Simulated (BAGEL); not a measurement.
# Al2H4Cl2 (SMILES [AlH2-]1[Cl+][AlH2-][Cl+]1) at RI-MP2/def2-SVP (density fitting with qzvpp-jkfit)

What is the energy change on altering one bond length of Al2H4Cl2 at RI-MP2/def2-SVP (density fitting with qzvpp-jkfit)? 

The results are computed with BAGEL 1.2.2.

1 further run of the same task is left out (set aside as unsound or not needed).

### 1 The structure to begin with

Al2H4Cl2: 8 atoms, total charge 0, spin state singlet. As SMILES, `[AlH2-]1[Cl+][AlH2-][Cl+]1`. Geometry: relaxed at PBE0-D4/def2-TZVP.

Bond lengths: Al1–Cl2 2.300 Å, Cl2–Al3 2.300 Å, Al1–Cl4 2.300 Å, Al3–Cl4 2.300 Å, Al1–H5 1.573 Å, Al1–H6 1.573 Å, Al3–H7 1.573 Å, Al3–H8 1.573 Å. Some angles: Al1–Cl2–Al3 89.2°, Cl2–Al1–Cl4 90.8°, Cl2–Al3–Cl4 90.8°, Al1–Cl4–Al3 89.2°, Cl2–Al1–H5 108.1°, Cl2–Al1–H6 108.1°, Cl4–Al1–H5 108.1°, Cl4–Al1–H6 108.2°, Cl2–Al3–H7 108.1°, Cl2–Al3–H8 108.2°.

### 2 The energy at RI-MP2/def2-SVP (density fitting with qzvpp-jkfit)

The input, calc.json:

```json
{ "bagel": [

{
  "title": "molecule",
  "basis": "svp",
  "df_basis": "qzvpp-jkfit",
  "angstrom": true,
  "geometry": [
    { "atom": "Al", "xyz": [      -0.642700,       1.470000,      -0.183400 ] },
    { "atom": "Cl", "xyz": [       1.320400,       0.665200,       0.704600 ] },
    { "atom": "Al", "xyz": [       0.642800,      -1.470000,       0.183200 ] },
    { "atom": "Cl", "xyz": [      -1.325100,      -0.666000,      -0.694700 ] },
    { "atom": "H", "xyz": [      -0.304000,       2.211100,      -1.528700 ] },
    { "atom": "H", "xyz": [      -1.534500,       1.999500,       0.999000 ] },
    { "atom": "H", "xyz": [       1.532800,      -1.989800,      -1.005000 ] },
    { "atom": "H", "xyz": [       0.310400,      -2.220000,       1.525100 ] }
  ]
},

{
  "title": "hf"
},

{
  "title": "mp2",
  "ncore": 20
}

]}
```

The run is started by

```sh
$ BAGEL_NUM_THREADS=1 BAGEL calc.json > calc.out
```

What it wrote:

```text
* using 1 threads per process

  ===============================================================
  ===============================================================

  *** Geometry ***

  { "atom" : "Al", "xyz" : [     -1.214527,      2.777897,     -0.346576 ] },
  { "atom" : "Cl", "xyz" : [      2.495194,      1.257046,      1.331501 ] },
  { "atom" : "Al", "xyz" : [      1.214716,     -2.777897,      0.346198 ] },
  { "atom" : "Cl", "xyz" : [     -2.504076,     -1.258558,     -1.312793 ] },
  { "atom" : "H", "xyz" : [     -0.574477,      4.178373,     -2.888824 ] },
  { "atom" : "H", "xyz" : [     -2.899785,      3.778507,      1.887836 ] },
  { "atom" : "H", "xyz" : [      2.896572,     -3.760177,     -1.899175 ] },
  { "atom" : "H", "xyz" : [      0.586571,     -4.195192,      2.882021 ] },

  Number of auxiliary basis functions:      584

  Since a DF basis is specified, we compute 2- and 3-index integrals:
    o Being stored without compression. Storage requirement is 0.040 GB

  Number of basis functions:       92
  Number of electrons      :       64

    * METHOD: MOLECULE                             0.37

  *** RHF ***

  === Nuclear Repulsion ===
   325.4002577523

      * DIIS with orbital gradients will be used.

  === RHF iteration (svp) ===
      0      -1404.83352291          0.00587697           0.12
      1      -1404.87417002          0.00172267           0.10
      2      -1404.87768583          0.00057690           0.10
      3      -1404.87807260          0.00004676           0.13
      4      -1404.87807667          0.00001288           0.10
      5      -1404.87807696          0.00000362           0.10
      6      -1404.87807698          0.00000078           0.09
      7      -1404.87807698          0.00000010           0.10
      8      -1404.87807698          0.00000003           0.10
      9      -1404.87807698          0.00000001           0.10
    * SCF iteration converged.

    * Permanent dipole moment:
           (    0.000534,     0.000198,    -0.000737) a.u.

    * METHOD: HF                                   1.26

  *** RHF ***

  === Nuclear Repulsion ===
   325.4002577523

      * DIIS with orbital gradients will be used.

  === RHF iteration (svp) ===
      0      -1404.87807698          0.00000000           0.10
    * SCF iteration converged.

    * Permanent dipole moment:
           (    0.000534,     0.000198,    -0.000737) a.u.

  === DF-MP2 calculation ===

    * freezing 20 orbitals
    * 3-index integral transformation done
    * assembly done

      MP2 correlation energy:   -0.4099308309      0.03

      MP2 total energy:       -1405.2880078136

    * METHOD: MP2                                  0.24

  ===============================================================
```

It took 2.8 s on 1 thread of Intel Xeon 6975P-C (Granite Rapids), shared host; peak memory 0.17 GiB.

### 3 The distorted shape

The input, job.json:

```json
{ "bagel": [

{
  "title": "molecule",
  "basis": "svp",
  "df_basis": "qzvpp-jkfit",
  "angstrom": true,
  "geometry": [
    { "atom": "Al", "xyz": [   -0.476499,    1.845003,   -0.854356 ] },
    { "atom": "Cl", "xyz": [    1.486601,    1.040203,    0.033644 ] },
    { "atom": "Al", "xyz": [    0.809001,   -1.094997,   -0.487756 ] },
    { "atom": "Cl", "xyz": [   -1.158899,   -0.290997,   -1.365656 ] },
    { "atom": "H", "xyz": [   -0.137799,    2.586103,   -2.199656 ] },
    { "atom": "H", "xyz": [   -1.368299,    2.374503,    0.328044 ] },
    { "atom": "H", "xyz": [    1.699001,   -1.614797,   -1.675956 ] },
    { "atom": "H", "xyz": [    0.310400,   -2.220000,    1.525100 ] }
  ]
},
{
  "title": "hf",
  "charge": 0
},
{
  "title": "mp2",
  "charge": 0,
  "ncore": 20
}

]}
```

The run is started by

```sh
$ BAGEL_NUM_THREADS=1 BAGEL job.json > job.out
```

What it wrote:

```text
* using 1 threads per process

  ===============================================================
  ===============================================================

  *** Geometry ***

  { "atom" : "Al", "xyz" : [     -0.900453,      3.486550,     -1.614499 ] },
  { "atom" : "Cl", "xyz" : [      2.809269,      1.965699,      0.063578 ] },
  { "atom" : "Al", "xyz" : [      1.528790,     -2.069244,     -0.921725 ] },
  { "atom" : "Cl", "xyz" : [     -2.190002,     -0.549905,     -2.580716 ] },
  { "atom" : "H", "xyz" : [     -0.260402,      4.887026,     -4.156747 ] },
  { "atom" : "H", "xyz" : [     -2.585710,      4.487160,      0.619913 ] },
  { "atom" : "H", "xyz" : [      3.210647,     -3.051524,     -3.167098 ] },
  { "atom" : "H", "xyz" : [      0.586571,     -4.195192,      2.882021 ] },

  Number of auxiliary basis functions:      584

  Since a DF basis is specified, we compute 2- and 3-index integrals:
    o Being stored without compression. Storage requirement is 0.040 GB

  Number of basis functions:       92
  Number of electrons      :       64

    * METHOD: MOLECULE                             0.37

  *** RHF ***

  === Nuclear Repulsion ===
   322.7612678521

      * DIIS with orbital gradients will be used.

  === RHF iteration (svp) ===
      0      -1404.75249583          0.00618088           0.14
      1      -1404.79829139          0.00188290           0.13
      2      -1404.80248981          0.00063989           0.15
      3      -1404.80300864          0.00006364           0.11
      4      -1404.80301746          0.00001608           0.12
      5      -1404.80301804          0.00000439           0.12
      6      -1404.80301807          0.00000099           0.11
      7      -1404.80301807          0.00000018           0.11
      8      -1404.80301807          0.00000005           0.12
      9      -1404.80301807          0.00000001           0.11
     10      -1404.80301807          0.00000000           0.11
    * SCF iteration converged.

    * Permanent dipole moment:
           (   -0.110173,    -0.416211,     0.604693) a.u.

    * METHOD: HF                                   1.57

  *** RHF ***

  === Nuclear Repulsion ===
   322.7612678521

      * DIIS with orbital gradients will be used.

  === RHF iteration (svp) ===
      0      -1404.80301807          0.00000000           0.15
    * SCF iteration converged.

    * Permanent dipole moment:
           (   -0.110173,    -0.416211,     0.604693) a.u.

  === DF-MP2 calculation ===

    * freezing 20 orbitals
    * 3-index integral transformation done
    * assembly done

      MP2 correlation energy:   -0.4129399413      0.05

      MP2 total energy:       -1405.2159580153

    * METHOD: MP2                                  0.32

  ===============================================================
```

Run time: 3.3 s. Hardware: 1 thread of Intel Xeon 6975P-C (Granite Rapids), shared host; peak memory 0.17 GiB.

### 4 Outcome

At RI-MP2/def2-SVP (density fitting with qzvpp-jkfit), 20 core orbitals frozen:

```
                                                          quantity           value
                                         first shape: total energy  -1405.28801 Eh
         first shape: correlation energy (20 core orbitals frozen)      -409.9 mEh
                                     distorted shape: total energy  -1405.21596 Eh
     distorted shape: correlation energy (20 core orbitals frozen)      -412.9 mEh
energy change with the Al3–H8 bond stretched from 1.573 to 2.359 Å        1.961 eV
```

**Reading.** With the Al3–H8 bond stretched from 1.573 to 2.359 Å the energy rises by 1.96 eV (189 kJ/mol). The first shape isn't relaxed at this level, so the change isn't measured from a minimum.
